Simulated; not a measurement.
# MgSnO4: what a guessed cell relaxes into, part 2 of 2

Aim: relax a trial structure of MgSnO4 and see where it ends.

DFT PBE, scalar-relativistic, plane waves, PAW. Earlier steps stand in the parts before.

## (4) Final relaxation

The end of the coarse run is made exact in the group found at a tolerance of 0.06 Å and reduced to its primitive cell.

input.yaml

```yaml
crystal:
  lattice:
    - [0.0, 3.7184249417, 3.7184249417]
    - [3.7184249417, 0.0, 3.7184249417]
    - [3.7184249417, 3.7184249417, 0.0]
  atoms:
    - { symbol: Mg, position: [0.75, 0.75, 0.75] }
    - { symbol: Sn, position: [0.0, 0.0, 0.0] }
    - { symbol: O, position: [0.6047494735, 0.1857515796, 0.6047494735] }
    - { symbol: O, position: [0.6047494735, 0.6047494735, 0.6047494735] }
    - { symbol: O, position: [0.1857515796, 0.6047494735, 0.6047494735] }
    - { symbol: O, position: [0.6047494735, 0.6047494735, 0.1857515796] }
basis:
  ecutwfc: 420
kpoints:
  mp_grid: { grid: [10, 10, 10] }
hamiltonian:
  xc: pbe
scf:
  occupations: { method: gaussian, width: 0.1 }
output:
  forces: true
  stress: true
  eigenvalues: true
  write_density: true
  write_potential: true
  elf: true
  volumetric_format: npy
relax:
  adjacent_minimum: "off"
  f_tol: 0.01
  max_steps: 80
  cell: { stress_tol: 0.05 }
```

Command:

```sh
dft run input.yaml --threads 1 --pin off --max-ram 2560MiB --backend cpu --events-out ev --progress --plain --runs-dir out
```

Output:

```text
Warning: RAYON_NUM_THREADS=1 ignored (pool sized by the plan → 1); use --threads N
Engine: dft, x86_64-unknown-linux-gnu
Pseudopotentials: kind: paw
Pseudopotential: Mg, paw, valence charge 10, recommended cutoff 420 eV (normal), Mg.paw
Pseudopotential: Sn, paw, valence charge 14, recommended cutoff 420 eV (normal), Sn.paw
Pseudopotential: O, paw, valence charge 6, recommended cutoff 420 eV (normal), O.paw
Functional definition: PBE
  parameter kappa = 0.804
  parameter beta = 0.06672455060314922
  exchange = pbe_x(kappa = kappa, mu = beta*pi^2/3)
  correlation = pbe_c(beta = beta)
Crystal: 6 atoms, lattice volume = 102.827 Å³
Basis set: ecut = 420 eV, 1989 PW (Γ), exchange–correlation on 72×72×72 points (8 copies of the dense FFT grid, shifted against one another)
Bands: 30, of which v1, the nominal top of the filled ones, is band 24 counted from 1 (23 counted from 0)
Symmetry: 24 space group operations
Space group: F-43m (ITA 216), of the structure as read, at distance tolerance 4.7e-5 Å
k-points: 47 of 1000 (time reversal used)
Non-local potential: Mg, projectors of the file, l = 0: 3, l = 1: 2, l = 2: 1
Non-local potential: Sn, projectors of the file, l = 0: 2, l = 1: 2, l = 2: 2, l = 3: 2
Non-local potential: O, projectors of the file, l = 0: 2, l = 1: 2, l = 2: 1
PAW form: soft (Blöchl's): semilocal exchange-correlation on the pseudo side does not see the compensation charge
PAW one-centre angular grid: Mg, 110 points (default); XC on 64 Gauss nodes
PAW one-centre angular grid: Sn, 590 points (default); XC on 64 Gauss nodes
PAW one-centre angular grid: O, 110 points (default); XC on 64 Gauss nodes
Initial density: superposition of atomic densities (neutral atoms: chi_scale 0, normalization atom), corrected by the library's trained network
Initial wavefunctions: pseudopotential atomic-orbital guess
Functional: x = pbe(κ = 0.804, μ = 0.2195149727645171), c = pbe(β = 0.06672455060314922)
SCF iter   1: F=—  HF=-10205.258302 eV  |F-HF|=—  |Δ(HF+E_count)|=         —  Δρ=3.31e-3  dr2=1.55e-2  ethr=1.77e-3  ⟨swp⟩=6.4  Hψ=6315  notcnv=0
preconditioner: auto → LDOS  [metal: Δε(μ)=0.004 eV  Ē_g=12.763 eV  σ=0.100 eV  W_gap=0.02  n_scr=26 (ndim 8)  ℏωp=23.2 eV  f_vac=0.145  D(μ)=9.50/eV (n_scr^D=112)  β→1.0]
SCF iter   2: F=—  HF=-10205.255054 eV  |F-HF|=—  |Δ(HF+E_count)|=   3.25e-3  Δρ=1.28e-3  dr2=7.13e-4  ethr=3.23e-5  ⟨swp⟩=2.0  Hψ=2939  notcnv=0
SCF iter   3: F=—  HF=-10205.255317 eV  |F-HF|=—  |Δ(HF+E_count)|=   2.63e-4  Δρ=1.18e-3  dr2=5.12e-4  ethr=1.48e-6  ⟨swp⟩=2.0  Hψ=2528  notcnv=0
SCF iter   4: F=—  HF=-10205.255208 eV  |F-HF|=—  |Δ(HF+E_count)|=   1.09e-4  Δρ=2.49e-4  dr2=6.18e-5  ethr=1.07e-6  ⟨swp⟩=2.3  Hψ=2355  notcnv=0
SCF iter   5: F=—  HF=-10205.255293 eV  |F-HF|=—  |Δ(HF+E_count)|=   8.46e-5  Δρ=1.29e-4  dr2=1.59e-5  ethr=1.29e-7  ⟨swp⟩=2.0  Hψ=2530  notcnv=0
SCF iter   6: F=—  HF=-10205.255292 eV  |F-HF|=—  |Δ(HF+E_count)|=   1.35e-6  Δρ=4.30e-5  dr2=1.48e-6  ethr=3.32e-8  ⟨swp⟩=3.0  Hψ=2557  notcnv=0
SCF iter   7: F=-10205.255292 eV  HF=-10205.255292 eV  |F-HF|=4.96e-8  |Δ(HF+E_count)|=   1.63e-7  Δρ=9.88e-6  dr2=7.12e-8  ethr=2.08e-10  ⟨swp⟩=7.3  Hψ=10507  notcnv=0
SCF 1 converged in 7 iterations: F = -10205.255292 eV  dr2 = 7.12e-8
relax step   1: F+E_penalty+E_count = -10205.25529172 eV  Δ(F+E_penalty+E_count) = +0.000e0 eV  max|allowed force component| = 2.572e-2 eV/Å  Δτ_max = 0.0000 Å  P = +0.005 GPa  Ω = 102.827 Å³  (7 SCF iters, dr2 threshold 1.00e-7 eV, accepted)
Crystal: 6 atoms, lattice volume = 102.936 Å³
Initial density: handed on by an earlier stage of this run
Initial wavefunctions: those handed on with the density
iter 1 solved again at ethr=1.72e-7 eV; its pass at ethr=3.10e-3 eV (dr2=8.26e-5 eV) is discarded
SCF iter   1: F=—  HF=-10205.255060 eV  |F-HF|=—  |Δ(HF+E_count)|=         —  Δρ=2.96e-4  dr2=8.73e-5  ethr=1.72e-7  ⟨swp⟩=2.0  Hψ=6527  notcnv=0
preconditioner: auto → LDOS  [metal: Δε(μ)=0.004 eV  Ē_g=12.759 eV  σ=0.100 eV  W_gap=0.02  n_scr=26 (ndim 8)  ℏωp=23.1 eV  f_vac=0.145  D(μ)=9.38/eV (n_scr^D=112)  β→1.0]
SCF iter   2: F=—  HF=-10205.255133 eV  |F-HF|=—  |Δ(HF+E_count)|=   7.29e-5  Δρ=3.55e-4  dr2=3.94e-5  ethr=1.72e-7  ⟨swp⟩=2.0  Hψ=1957  notcnv=0
SCF iter   3: F=—  HF=-10205.255124 eV  |F-HF|=—  |Δ(HF+E_count)|=   8.80e-6  Δρ=5.74e-5  dr2=2.09e-6  ethr=8.22e-8  ⟨swp⟩=3.0  Hψ=2153  notcnv=0
SCF iter   4: F=—  HF=-10205.255124 eV  |F-HF|=—  |Δ(HF+E_count)|=   3.34e-7  Δρ=1.78e-5  dr2=3.59e-7  ethr=4.35e-9  ⟨swp⟩=2.8  Hψ=2012  notcnv=0
SCF iter   5: F=—  HF=-10205.255124 eV  |F-HF|=—  |Δ(HF+E_count)|=   4.35e-9  Δρ=8.42e-6  dr2=6.16e-8  ethr=7.47e-10  ⟨swp⟩=2.3  Hψ=2124  notcnv=0
SCF iter   6: F=-10205.255124 eV  HF=-10205.255124 eV  |F-HF|=2.58e-9  |Δ(HF+E_count)|=   4.37e-9  Δρ=3.18e-6  dr2=7.29e-9  ethr=8.61e-11  ⟨swp⟩=8.0  Hψ=9000  notcnv=0
SCF 2 converged in 6 iterations: F = -10205.255124 eV  dr2 = 7.29e-9
relax step   2: F+E_penalty+E_count = -10205.25512367 eV  Δ(F+E_penalty+E_count) = +1.681e-4 eV  max|allowed force component| = 1.177e-2 eV/Å  Δτ_max = 0.0013 Å  P = -0.031 GPa  Ω = 102.936 Å³  energy of the carried Pulay correction = -3.242e-4 eV  (6 SCF iters, dr2 threshold 4.13e-8 eV, accepted)
Crystal: 6 atoms, lattice volume = 102.928 Å³
iter 1 solved again at ethr=3.35e-8 eV; its pass at ethr=3.10e-3 eV (dr2=1.61e-5 eV) is discarded
SCF iter   1: F=—  HF=-10205.255100 eV  |F-HF|=—  |Δ(HF+E_count)|=         —  Δρ=1.34e-4  dr2=1.60e-5  ethr=3.35e-8  ⟨swp⟩=1.0  Hψ=5495  notcnv=0
preconditioner: auto → LDOS  [metal: Δε(μ)=0.004 eV  Ē_g=12.759 eV  σ=0.100 eV  W_gap=0.02  n_scr=26 (ndim 8)  ℏωp=23.1 eV  f_vac=0.145  D(μ)=9.37/eV (n_scr^D=112)  β→1.0]
SCF iter   2: F=—  HF=-10205.255187 eV  |F-HF|=—  |Δ(HF+E_count)|=   8.67e-5  Δρ=1.39e-4  dr2=5.68e-6  ethr=3.34e-8  ⟨swp⟩=2.1  Hψ=2100  notcnv=0
SCF iter   3: F=—  HF=-10205.255186 eV  |F-HF|=—  |Δ(HF+E_count)|=   1.12e-6  Δρ=3.02e-5  dr2=3.81e-7  ethr=1.18e-8  ⟨swp⟩=3.0  Hψ=2153  notcnv=0
SCF iter   4: F=—  HF=-10205.255186 eV  |F-HF|=—  |Δ(HF+E_count)|=   8.15e-8  Δρ=3.53e-6  dr2=1.23e-8  ethr=7.94e-10  ⟨swp⟩=1.0  Hψ=1410  notcnv=0
SCF iter   5: F=-10205.255186 eV  HF=-10205.255186 eV  |F-HF|=8.64e-10  |Δ(HF+E_count)|=   4.59e-9  Δρ=1.60e-6  dr2=2.25e-9  ethr=1.80e-11  ⟨swp⟩=7.0  Hψ=8129  notcnv=0
SCF 3 converged in 5 iterations: F = -10205.255186 eV  dr2 = 2.25e-9
relax step   3: F+E_penalty+E_count = -10205.25518552 eV  Δ(F+E_penalty+E_count) = -6.185e-5 eV  max|allowed force component| = 3.300e-4 eV/Å  Δτ_max = 0.0009 Å  P = -0.004 GPa  Ω = 102.928 Å³  energy of the carried Pulay correction = -2.999e-4 eV  (5 SCF iters, dr2 threshold 8.65e-9 eV, accepted)
Initial wavefunctions: pseudopotential atomic-orbital guess (no wavefunctions were taken with the density)
iter 1 solved again at ethr=1.18e-7 eV; its pass at ethr=3.10e-3 eV (dr2=5.65e-5 eV) is discarded
SCF iter   1: F=—  HF=-10205.255347 eV  |F-HF|=—  |Δ(HF+E_count)|=         —  Δρ=9.02e-6  dr2=1.67e-8  ethr=1.18e-7  ⟨swp⟩=3.3  Hψ=10247  notcnv=0
eigensolver tolerance schedule: the retry pair's looser diagonalisation over-reported the residual by 3375.42 of it (diagonalisation noise at 0.15 of the residual, at the tolerance the schedule requests for it); recorded, not acted on — ethr = c·dr2/N_el stays at c = 1.0e-1
SCF iter   2: F=—  HF=-10205.255436 eV  |F-HF|=—  |Δ(HF+E_count)|=   8.86e-5  Δρ=1.21e-5  dr2=4.24e-8  ethr=3.49e-11  ⟨swp⟩=3.0  Hψ=3705  notcnv=0
SCF iter   3: F=—  HF=-10205.255436 eV  |F-HF|=—  |Δ(HF+E_count)|=   9.02e-9  Δρ=3.12e-6  dr2=3.71e-9  ethr=3.49e-11  ⟨swp⟩=2.1  Hψ=2136  notcnv=0
SCF iter   4: F=—  HF=-10205.255436 eV  |F-HF|=—  |Δ(HF+E_count)|=  7.86e-10  Δρ=2.25e-6  dr2=2.10e-9  ethr=7.73e-12  ⟨swp⟩=2.0  Hψ=1613  notcnv=0
SCF iter   5: F=—  HF=-10205.255436 eV  |F-HF|=—  |Δ(HF+E_count)|=  2.55e-11  Δρ=5.93e-7  dr2=3.33e-10  ethr=4.38e-12  ⟨swp⟩=1.0  Hψ=1410  notcnv=0
SCF iter   6: F=-10205.255436 eV  HF=-10205.255436 eV  |F-HF|=9.09e-12  |Δ(HF+E_count)|=  3.46e-11  Δρ=1.88e-7  dr2=1.95e-11  ethr=1.00e-12  ⟨swp⟩=5.0  Hψ=7613  notcnv=0
SCF 4 converged in 6 iterations: F = -10205.255436 eV  dr2 = 1.95e-11
relax step   4: F+E_penalty+E_count = -10205.25543583 eV  Δ(F+E_penalty+E_count) = -2.503e-4 eV  max|allowed force component| = 3.647e-4 eV/Å  Δτ_max = 0.0000 Å  P = +0.002 GPa  Ω = 102.928 Å³  stress off target by 1.69e-3 GPa  SCF on the basis re-selected at this cell (its energy is not comparable with the rows above)  (6 SCF iters)
basis re-selected at this cell: Δ(F+E_penalty+E_count) = -2.503e-4 eV, ΔP = +0.006 GPa vs the last step (what re-selecting the basis moved, of the pressure what is left beyond the Pulay correction that the steps carried, after the strain that the cell walked since its last selection, with what the two solves' SCF thresholds leave and, on support functions, any second-order correction that the steps lacked; it is no measure of the basis error at this ecutwfc). This SCF's stress stands 1.69e-3 GPa from its target on what of the cell is left free (relax.cell.stress_tol is 5.00e-2 GPa) and its largest allowed force component is 3.65e-4 eV/Å (relax.f_tol is 1.00e-2 eV/Å): within both
SCF converged after 6 iterations
Free energy (F): -10205.255436 eV
Harris-Foulkes:  -10205.255436 eV  (|F-HF|=9.09e-12)
Internal energy: -10205.208606 eV  (E = F + TS)
E sigma→0 (E₀):  -10205.232021 eV
Entropy (-TS):   -0.046830 eV (-7.805 meV/atom)
Fermi energy:    3.444240 eV
--- Per-component energies (eV) ---
  E_band       = -613.702948
  E_kinetic    = 938.148385
  E_local      = -4589.659256  (includes V_loc(G=0)·N_el)
  E_nonlocal   = 256.444942
  E_hartree    = 1893.699961
  E_xc         = -699.890742
  E_vxc        = -499.890224  (∫ρ·V_xc dr)
  E_paw        = -5047.885637  (= ΣΔE_a)
  E_vpaw       = -506.155690  (= ΣTr[D̂ρ^β])
  E_aug_tail   = 0.008903  (compensation charges beyond the density's cutoff)
  E_ewald      = -2956.075161
  E_smearing   = -0.046830  (= −TS)
  E_closure    = -0.000000  (closes the sum)
  Σ components = -10205.255436   (vs F -10205.255436, Δ=0.00e0)
--- Forces (eV/Å), atoms counted from 1 ---
  atom   1  Mg    -0.00000000    -0.00000000     0.00000000
  atom   2  Sn     0.00000000     0.00000000    -0.00000000
  atom   3  O     -0.00036470     0.00036470    -0.00036470
  atom   4  O      0.00036470     0.00036470     0.00036470
  atom   5  O      0.00036470    -0.00036470    -0.00036470
  atom   6  O     -0.00036470    -0.00036470     0.00036470
  max |Σ_I F_I| component: 1.78e-16 eV/Å
--- Stress (GPa, compression-positive) ---
        0.001694       0.000000       0.000000
        0.000000       0.001694      -0.000000
        0.000000      -0.000000       0.001694
  P = ⅓ Tr σ = 0.0017 GPa (0.017 kbar)
--- Band table (eV; the first three rows and the last of 47) ---
  k-point 0: bands = ["-69.0508", "-35.8273", "-35.8273", "-35.8273", "-18.2573", "-18.2573", "-18.2573", "-18.2391", "-18.2391", "-14.3315", "-12.4406", "-12.4406", "-12.4406", "-2.7749", "-0.8724", "0.1546", "0.1546", "0.1546", "1.2093", "1.2093", "3.6055", "3.6055", "3.6055", "3.6323", "3.6323", "3.6323", "6.1344", "6.1344", "6.1344", "11.1962"]
  k-point 1: bands = ["-69.0508", "-35.8273", "-35.8273", "-35.8273", "-18.2574", "-18.2573", "-18.2573", "-18.2392", "-18.2392", "-14.3132", "-12.4678", "-12.4411", "-12.4411", "-2.7561", "-0.9243", "0.1875", "0.1875", "0.2572", "1.1943", "1.1943", "3.5424", "3.5452", "3.5452", "3.6293", "3.6293", "3.6325", "6.0295", "6.1793", "6.1793", "11.3648"]
  k-point 2: bands = ["-69.0508", "-35.8273", "-35.8273", "-35.8273", "-18.2574", "-18.2571", "-18.2571", "-18.2394", "-18.2394", "-14.2629", "-12.5414", "-12.4425", "-12.4425", "-2.7151", "-1.0016", "0.2732", "0.2732", "0.4808", "1.1703", "1.1703", "3.3499", "3.3499", "3.3740", "3.6350", "3.6507", "3.6507", "5.7890", "6.2965", "6.2965", "11.5479"]
  k-point 46: bands = ["-69.0508", "-35.8274", "-35.8273", "-35.8273", "-18.2579", "-18.2563", "-18.2558", "-18.2415", "-18.2392", "-14.0121", "-12.8489", "-12.4632", "-12.4630", "-2.8091", "-0.5232", "0.3166", "0.5690", "1.0823", "1.3125", "2.0164", "2.1566", "2.3075", "2.9366", "3.1014", "3.4084", "3.4922", "6.2646", "6.4495", "6.5631", "11.3899"]
--- Relaxed structure (3 steps of the walk, 3 accepted, 1 SCFs on fresh bases) ---
  F+E_penalty+E_count = -10205.25543583 eV   max|allowed force component| = 3.647e-4 eV/Å   (the final SCF, on the basis selected at the relaxed cell)
  cell:  # Å, volume = 102.9282 Å³
    - [-1.2993198683883754e-33, 3.7196448795349215, 3.7196448795349215]
    - [3.7196448795349215, 1.324796728552853e-33, 3.7196448795349215]
    - [3.7196448795349215, 3.7196448795349215, -1.0190744065791182e-33]
  atoms:
    - { symbol: Mg, position: [0.75, 0.75, 0.75] }
    - { symbol: Sn, position: [-2.31345059416152e-17, -2.312478675325378e-17, -2.3129646347434495e-17] }
    - { symbol: O, position: [0.6049161636052138, 0.18525150918435884, 0.6049161636052138] }
    - { symbol: O, position: [0.6049161636052138, 0.6049161636052138, 0.6049161636052138] }
    - { symbol: O, position: [0.18525150918435884, 0.6049161636052138, 0.6049161636052138] }
    - { symbol: O, position: [0.6049161636052138, 0.6049161636052138, 0.18525150918435884] }
```

Run time: 2.6 min. Hardware: 1 thread of Intel Xeon at 2.50GHz (Skylake/Cascade Lake), shared host; peak memory 0.44 GiB.

Step by step:

```
step  energy from step 1 (eV/cell)  largest force component (eV/Å)  pressure (GPa)  volume (Å³)
   1                        0.0000                          0.0257            0.00       102.83
   2                        0.0002                          0.0118           -0.03       102.94
   3                        0.0001                          0.0003            0.00       102.93
   4                       -0.0001                          0.0004            0.00       102.93
```

Step 1 is the start. Step 4 repeats the geometry before it on a plane-wave basis chosen anew for that cell, so its energy need not be comparable with the rows above.

Lengths and angles in the start's conventional setting:

|  | before | after | change |
| --- | --- | --- | --- |
| a (Å) | 7.437 | 7.439 | 0.0 % |
| b (Å) | 7.437 | 7.439 | 0.0 % |
| c (Å) | 7.437 | 7.439 | 0.0 % |
| volume (Å³/atom) | 17.14 | 17.15 | +0.1 % |
| shortest distance (Å) | 1.871 | 1.869 | -0.1 % |
| space group (0.01 Å) | F-43m | F-43m | same |

Forces and stress were held to the start's 24 operations: a distortion of lower symmetry was not tested.

Axes a, b and c in the maps are those of this run's conventional cell (a, b, c = 7.439, 7.439, 7.439 Å).

Density in a lattice plane of the grid's cell (edges 7.44 and 7.44 Å, at 0.105 of the third edge), which holds O.

Values in e/Å³, 12 rows by 12 columns:
```
0.49 0.23 0.05 0.03 0.04 0.08 0.63 6.26 3.17 0.24 0.10 0.25
0.10 0.06 0.02 0.01 0.02 0.04 0.40 3.16 1.59 0.20 0.08 0.10
0.09 0.03 0.01 0.01 0.01 0.03 0.09 0.24 0.20 0.12 0.20 0.24
0.39 0.04 0.02 0.01 0.02 0.05 0.10 0.10 0.08 0.20 1.59 3.17
0.63 0.08 0.04 0.03 0.06 0.23 0.49 0.25 0.10 0.24 3.16 6.26
0.27 0.63 0.39 0.09 0.10 0.49 1.37 0.49 0.10 0.09 0.40 0.63
0.63 6.26 3.17 0.24 0.10 0.25 0.49 0.23 0.05 0.03 0.04 0.08
0.40 3.16 1.59 0.20 0.08 0.10 0.10 0.06 0.02 0.01 0.02 0.04
0.09 0.24 0.20 0.12 0.20 0.24 0.09 0.03 0.01 0.01 0.01 0.03
0.10 0.10 0.08 0.20 1.59 3.17 0.39 0.04 0.02 0.01 0.02 0.05
0.49 0.25 0.10 0.24 3.16 6.26 0.63 0.08 0.04 0.03 0.06 0.23
1.37 0.49 0.10 0.09 0.40 0.63 0.27 0.63 0.39 0.09 0.10 0.49
```
Columns run along the first of these edges and rows up along the second, over one cell in 12 and 12 even steps from the bottom left corner. Atoms in the plane (fractional): O at (0.40, 0.10), O at (0.90, 0.60), O at (0.10, 0.40), O at (0.60, 0.90).

ELF in the same plane.

Ten even steps from '0' (0.01) to '9' (0.83):
```
444420011211599998412344
444310000002895599521334
333200000003898898411122
100000000001589985101111
100000000000145531013554
510000000000111110158998
830000000233322111489889
820000001344443312599569
511211002444444321489999
148975102344444320157884
599998412344444420011211
895599521334444310000002
898898411122333200000003
589985101111100000000001
145531013554100000000000
111110158998510000000000
322111489889830000000233
443312599569820000001344
444321489999511211002444
444320157884148975102344
```
Columns run along the first of these edges and rows up along the second, over one cell in 24 and 20 even steps from the bottom left corner. Atoms in the plane (fractional): O at (0.40, 0.10), O at (0.90, 0.60), O at (0.10, 0.40), O at (0.60, 0.90).

Both are smooth fields of the valence electrons: close to the nuclei they are not physical.

The highest ELF values outside the cores: 0.84 in the shell around O, 0.6 Å from O.

## (5) Variant: accuracy high

input.yaml

```yaml
crystal:
  lattice:
    - [0.0, 3.7196448795, 3.7196448795]
    - [3.7196448795, 0.0, 3.7196448795]
    - [3.7196448795, 3.7196448795, 0.0]
  atoms:
    - { symbol: Mg, position: [0.75, 0.75, 0.75] }
    - { symbol: Sn, position: [0.0, 0.0, 0.0] }
    - { symbol: O, position: [0.6049161636, 0.1852515092, 0.6049161636] }
    - { symbol: O, position: [0.6049161636, 0.6049161636, 0.6049161636] }
    - { symbol: O, position: [0.1852515092, 0.6049161636, 0.6049161636] }
    - { symbol: O, position: [0.6049161636, 0.6049161636, 0.1852515092] }
basis:
  ecutwfc: 420
kpoints:
  mp_grid: { grid: [10, 10, 10] }
hamiltonian:
  xc: pbe
scf:
  occupations: { method: gaussian, width: 0.1 }
output:
  forces: true
  eigenvalues: true
  stress: true
accuracy: high
```

Command:

```sh
dft run input.yaml --threads 1 --pin off --max-ram 2560MiB --backend cpu --events-out ev --progress --plain --runs-dir out
```

Output, cut to the lines that bear on the results:

```text
Warning: RAYON_NUM_THREADS=1 ignored (pool sized by the plan → 1); use --threads N
[...]
[... 5 set-up lines as earlier in the session ...]
[...]
Crystal: 6 atoms, lattice volume = 102.928 Å³
Basis set: ecut = 420 eV, 1989 PW (Γ), exchange–correlation on 90×90×90 points (8 copies of the dense FFT grid, shifted against one another)
Bands: 30, of which v1, the nominal top of the filled ones, is band 24 counted from 1 (23 counted from 0)
[... 2 set-up lines as earlier in the session ...]
k-points: 47 of 1000 (time reversal used)
[...]
SCF iter  10: F=-10205.255436 eV  HF=-10205.255436 eV  |F-HF|=3.64e-12  |Δ(HF+E_count)|=  7.28e-11  Δρ=7.12e-8  dr2=3.04e-12  ethr=1.00e-12  ⟨swp⟩=4.0  Hψ=4864  notcnv=0
[...]
SCF converged after 10 iterations
Free energy (F): -10205.255436 eV
[...]
E sigma→0 (E₀):  -10205.232021 eV
Entropy (-TS):   -0.046830 eV (-7.805 meV/atom)
Fermi energy:    3.444240 eV
[...]
--- Forces (eV/Å), atoms counted from 1 ---
  atom   1  Mg    -0.00000000     0.00000000    -0.00000000
  atom   2  Sn     0.00000000    -0.00000000    -0.00000000
  atom   3  O     -0.00036479     0.00036479    -0.00036479
  atom   4  O      0.00036479     0.00036479     0.00036479
  atom   5  O      0.00036479    -0.00036479    -0.00036479
  atom   6  O     -0.00036479    -0.00036479     0.00036479
[...]
--- Stress (GPa, compression-positive) ---
        0.001701       0.000000       0.000000
        0.000000       0.001701      -0.000000
        0.000000      -0.000000       0.001701
  P = ⅓ Tr σ = 0.0017 GPa (0.017 kbar)
--- Band table (eV; the first three rows and the last of 47) ---
[...]
```

Run time: 48 s. Hardware: 1 thread of Intel Xeon at 2.50GHz (Skylake/Cascade Lake), shared host; peak memory 0.44 GiB.

| run | ending | energy change | pressure (GPa) | gap (eV) | force (eV/Å) | cycles | time |
| --- | --- | --- | --- | --- | --- | --- | --- |
| step 4 | converged | 0 | 0.0 | 0.00 | 0.00 | - | 2.6 min |
| variant | converged | 0.0 meV/atom | 0.0 | 0.00 | 0.00 | 10 | 48 s |

Changing the accuracy level hardly moves the energy: 0.0 meV/atom.

## (6) Results

This closing draws on all 2 parts. Changes of volume or cell count from the first structure of part 1.

| quantity | value |
| --- | --- |
| symmetry at the end (tolerance 0.05 Å) | space group F-43m (No. 216) |
| conventional cell | a = 7.439 Å, b = 7.439 Å, c = 7.439 Å, α = 90.00°, β = 90.00°, γ = 90.00° |
| volume | 17.15 Å³/atom |
| energy over the elements (uncorrected; H, N, O, F and Cl as molecules), grey Sn | +0.44 eV/atom |
| gap on the mesh | none (metal) |

In words: The space group F-43m (No. 216) is kept, and the volume per atom grows by 30.3 % from the first guess. The formation energy is positive, so the separate elements lie lower. No finished test with a distortion of lower symmetry is shown, so the end may be a saddle point.
